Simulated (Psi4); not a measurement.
**M06-2X/cc-pVDZ run of C2H6AlCl (dimethylaluminum chloride)**

What is the energy change on altering one bond length of C2H6AlCl (dimethylaluminum chloride) at M06-2X/cc-pVDZ? 

Program for the calculation: Psi4 1.11.

2 further runs of the same task are left out: 2 set aside as unsound or not needed.

### 1 The molecule

The species is C2H6AlCl (10 atoms), meant as a singlet with charge 0. SMILES: `[CH3][Al]([CH3])[Cl]`. The coordinates come from a PBE0-D4/def2-TZVP relaxation.

Bond lengths: C1–Al2 1.942 Å, Al2–C3 1.942 Å, Al2–Cl4 2.114 Å, C1–H5 1.092 Å, C1–H6 1.095 Å, C1–H7 1.095 Å, C3–H8 1.095 Å, C3–H9 1.093 Å, C3–H10 1.094 Å. Some angles: C1–Al2–C3 125.8°, C1–Al2–Cl4 117.8°, C3–Al2–Cl4 116.4°, Al2–C1–H5 112.5°, Al2–C1–H6 110.7°, Al2–C1–H7 110.7°, Al2–C3–H8 110.7°, Al2–C3–H9 112.6°, Al2–C3–H10 110.7°, H5–C1–H6 108.1°.

### 2 Energy and gradient at M06-2X/cc-pVDZ

Contents of c2h6alcl.xyz:

```xyz
10
C2H6AlCl
C     -0.517700     1.358200    -0.989200
Al    -0.252300    -0.446600    -0.322400
C      0.742200    -0.932200     1.273500
Cl    -1.112300    -2.038200    -1.415400
H     -1.121400     1.383800    -1.898300
H     -1.010200     1.981400    -0.235400
H      0.443800     1.835600    -1.206000
H      0.102400    -1.471200     1.979300
H      1.158700    -0.063300     1.788800
H      1.566900    -1.607500     1.025200
```

Contents of c2h6alcl.py:

```python
import psi4

psi4.set_memory(1600000000)
psi4.set_num_threads(1)
psi4.core.set_output_file('run.log', False)

with open('c2h6alcl.xyz') as f:
    atoms = ''.join(f.readlines()[2:])
geom = psi4.geometry('0 1\n' + atoms + 'symmetry c1')

psi4.set_options({
    'reference': 'rks',
    'puream': True,
    'e_convergence': 1e-09,
    'd_convergence': 1e-08,
    'scf_type': 'pk',
    'dft_radial_points': 99,
    'dft_spherical_points': 590,
})

result = psi4.gradient("m06-2x/cc-pVDZ", molecule=geom)
print('gradient / Eh bohr^-1')
print(result.np.round(6))
```

Command:

```sh
$ python c2h6alcl.py
```

run.log:

```text
[...]
  Running in c1 symmetry.
[...]
  Nuclear repulsion =  189.762243294910661
[...]
  Multiplicity = 1
[...]
  Nalpha       = 24
  Nbeta        = 24
[...]
    Number of basis functions: 94
[...]
   @RKS iter   1:  -782.12650514432244   -4.12545e-01   8.44020e-03 ADIIS/DIIS
[...]
   @RKS iter  11:  -782.45754043002671   -6.13909e-12   2.87443e-09 DIIS
[...]
    Orbital Energies [Eh]
    ---------------------
    Doubly Occupied:
       1A   -102.629251     2A    -56.882083     3A    -10.524132
       4A    -10.523656     5A     -9.776170     6A     -7.494986
       7A     -7.492508     8A     -7.491766     9A     -4.396357
      10A     -2.899510    11A     -2.896255    12A     -2.893127
      13A     -0.888120    14A     -0.774897    15A     -0.765968
      16A     -0.473415    17A     -0.463707    18A     -0.462113
      19A     -0.457005    20A     -0.454803    21A     -0.380166
      22A     -0.379292    23A     -0.376807    24A     -0.329022
[...]
  @RKS Final Energy:  -782.45754043002671
   => Energetics <=
    Nuclear Repulsion Energy =            189.7622432949106610
    One-Electron Energy =               -1457.0320666888878804
    Two-Electron Energy =                 513.3517180255895482
    DFT Exchange-Correlation Energy =     -28.5394350616389367
    Empirical Dispersion Energy =           0.0000000000000000
    VV10 Nonlocal Energy =                  0.0000000000000000
    Total Energy =                       -782.4575404300267110
[...]
 Multipole Moments:
 ------------------------------------------------------------------------------------
     Multipole            Electronic (a.u.)      Nuclear  (a.u.)        Total (a.u.)
 ------------------------------------------------------------------------------------
 L = 1.  Multiply by 2.5417464519 to convert [e a0] to [Debye]
 Dipole X            :         -3.6884637            4.0419775            0.3535138
 Dipole Y            :         -6.6921482            7.3400190            0.6478708
 Dipole Z            :         -4.6994738            5.1492524            0.4497786
 Magnitude           :                                                    0.8642971
[...]
  -Total Gradient:
     Atom            X                  Y                   Z
    ------   -----------------  -----------------  -----------------
       1        0.000145904787     0.002588645483    -0.000150220667
       2       -0.003033701472    -0.005509941799    -0.003859921758
       3        0.001242752118    -0.000570331860     0.001891464767
       4        0.003545700689     0.006394811199     0.004530524435
       5        0.002822207262     0.000107561686     0.004225282566
       6        0.002196195715    -0.002524407372    -0.003685282915
       7       -0.004527371065    -0.001832056959     0.000817170146
       8        0.003202783783     0.002478852343    -0.002955577187
       9       -0.001793635653    -0.004134485468    -0.002154315735
      10       -0.003680870625     0.003150602835     0.001506692904
[...]
```

The script printed:

```text
gradient / Eh bohr^-1
[[ 0.000146  0.002589 -0.00015 ]
 [-0.003034 -0.00551  -0.00386 ]
 [ 0.001243 -0.00057   0.001891]
 [ 0.003546  0.006395  0.004531]
 [ 0.002822  0.000108  0.004225]
 [ 0.002196 -0.002524 -0.003685]
 [-0.004527 -0.001832  0.000817]
 [ 0.003203  0.002479 -0.002956]
 [-0.001794 -0.004134 -0.002154]
 [-0.003681  0.003151  0.001507]]
```

Run time: 64 s. Hardware: 1 thread of Intel Xeon 6975P-C (Granite Rapids), shared host; peak memory 1 GiB.

### 3 The distorted shape: the energy at M06-2X/cc-pVDZ

Contents of c2h6alcl.json:

```json
{
  "schema_name": "qcschema_input",
  "schema_version": 1,
  "molecule": {
    "schema_name": "qcschema_molecule",
    "schema_version": 2,
    "symbols": ["C", "Al", "C", "Cl", "H", "H", "H", "H", "H", "H"],
    "geometry": [-0.49077888, 3.46890222, -1.24969667, 0.01075443, 0.05832451, 0.01037271, 1.89008706, -0.8593265, 3.02618663, -2.10194237, -3.85163979, -2.67471836, -1.63160654, 3.51727921, -2.96764669, -1.421469, 4.64657954, 0.17477888, 1.32619279, 4.37105747, -1.6593893, 0.68104029, -1.87788888, 4.35995533, 2.67715799, 0.78265653, 3.9999625, 3.4485442, -2.13545855, 2.55696763],
    "molecular_charge": 0,
    "molecular_multiplicity": 1,
    "fix_symmetry": "c1"
  },
  "driver": "energy",
  "model": {
    "method": "m06-2x",
    "basis": "cc-pVDZ"
  },
  "keywords": {
    "puream": true,
    "e_convergence": 1e-09,
    "d_convergence": 1e-08,
    "scf_type": "pk",
    "dft_radial_points": 99,
    "dft_spherical_points": 590
  }
}
```

Command:

```sh
$ psi4 --qcschema c2h6alcl.json -n 1 --memory 1600MB
```

stdout:

```text
[...]
  Running in c1 symmetry.
[...]
  Nuclear repulsion =  171.000508525351080
[...]
  Multiplicity = 1
[...]
  Nalpha       = 24
  Nbeta        = 24
[...]
    Number of basis functions: 94
[...]
   @RKS iter   1:  -782.06947159582330   -6.17574e-01   8.44690e-03 ADIIS/DIIS
[...]
   @RKS iter  11:  -782.40957486953641   -4.88853e-12   8.15219e-09 DIIS
[...]
    Orbital Energies [Eh]
    ---------------------
    Doubly Occupied:
       1A   -102.593287     2A    -56.930122     3A    -10.550557
       4A    -10.549912     5A     -9.733960     6A     -7.453579
       7A     -7.450045     8A     -7.449794     9A     -4.438644
      10A     -2.941733    11A     -2.937872    12A     -2.935278
      13A     -0.816964    14A     -0.798629    15A     -0.789220
      16A     -0.487791    17A     -0.484055    18A     -0.477552
      19A     -0.476772    20A     -0.461177    21A     -0.364714
      22A     -0.340768    23A     -0.318364    24A     -0.316005
[...]
  @RKS Final Energy:  -782.40957486953641
   => Energetics <=
    Nuclear Repulsion Energy =            171.0005085253510799
    One-Electron Energy =               -1419.4699457258857365
    Two-Electron Energy =                 494.5511768673632673
    DFT Exchange-Correlation Energy =     -28.4913145363650457
    Empirical Dispersion Energy =           0.0000000000000000
    VV10 Nonlocal Energy =                  0.0000000000000000
    Total Energy =                       -782.4095748695365273
[...]
 Multipole Moments:
 ------------------------------------------------------------------------------------
     Multipole            Electronic (a.u.)      Nuclear  (a.u.)        Total (a.u.)
 ------------------------------------------------------------------------------------
 L = 1.  Multiply by 2.5417464519 to convert [e a0] to [Debye]
 Dipole X            :         -3.7441842            4.6490265            0.9048424
 Dipole Y            :         -6.7934925            8.4634847            1.6699921
 Dipole Z            :         -4.7705855            5.9207703            1.1501848
 Magnitude           :                                                    2.2204816
[...]
```

The result, in JSON:

```text
{
 "driver": "energy",
 "model": {
  "method": "m06-2x",
  "basis": "cc-pVDZ"
 },
 "success": true,
 "return_result": -782.4095748695364,
 "properties": {
  "calcinfo_nbasis": 94,
  "calcinfo_nmo": 94,
  "calcinfo_nalpha": 24,
  "calcinfo_nbeta": 24,
  "calcinfo_natom": 10,
  "nuclear_repulsion_energy": 171.00050852535108,
  "return_energy": -782.4095748695364,
  "scf_one_electron_energy": -1419.4699457258857,
  "scf_two_electron_energy": 494.55117686736327,
  "scf_xc_energy": -28.491314536365046,
  "scf_dipole_moment": [0.9048423519200663, 1.6699921259437946, 1.1501848111379251],
  "scf_total_energy": -782.4095748695364,
  "scf_iterations": 11
 }
}
```

It took 51 s on 1 thread of Intel Xeon 6975P-C (Granite Rapids), shared host; peak memory 0.97 GiB.

### 4 Outcome

Level: M06-2X/cc-pVDZ.

```
                                                           quantity          value
                                          first shape: total energy  -782.45754 Eh
                                         first shape: dipole moment         2.20 D
                                           first shape: HOMO energy       -8.95 eV
                                           first shape: LUMO energy       -0.02 eV
                                         first shape: HOMO–LUMO gap        8.93 eV
                              first shape: largest force on an atom     0.442 eV/Å
                                      distorted shape: total energy  -782.40957 Eh
                                     distorted shape: dipole moment         5.64 D
                                       distorted shape: HOMO energy       -8.60 eV
                                       distorted shape: LUMO energy       -0.85 eV
                                     distorted shape: HOMO–LUMO gap        7.75 eV
energy change with the Al2–Cl4 bond stretched from 2.114 to 2.748 Å       1.305 eV
```

With the Al2–Cl4 bond stretched from 2.114 to 2.748 Å the energy rises by 1.31 eV (126 kJ/mol). The first shape isn't relaxed at this level, so the change isn't measured from a minimum. The largest force (first shape) is 0.44 eV/Å: the shape isn't a stationary point for this species at this level.
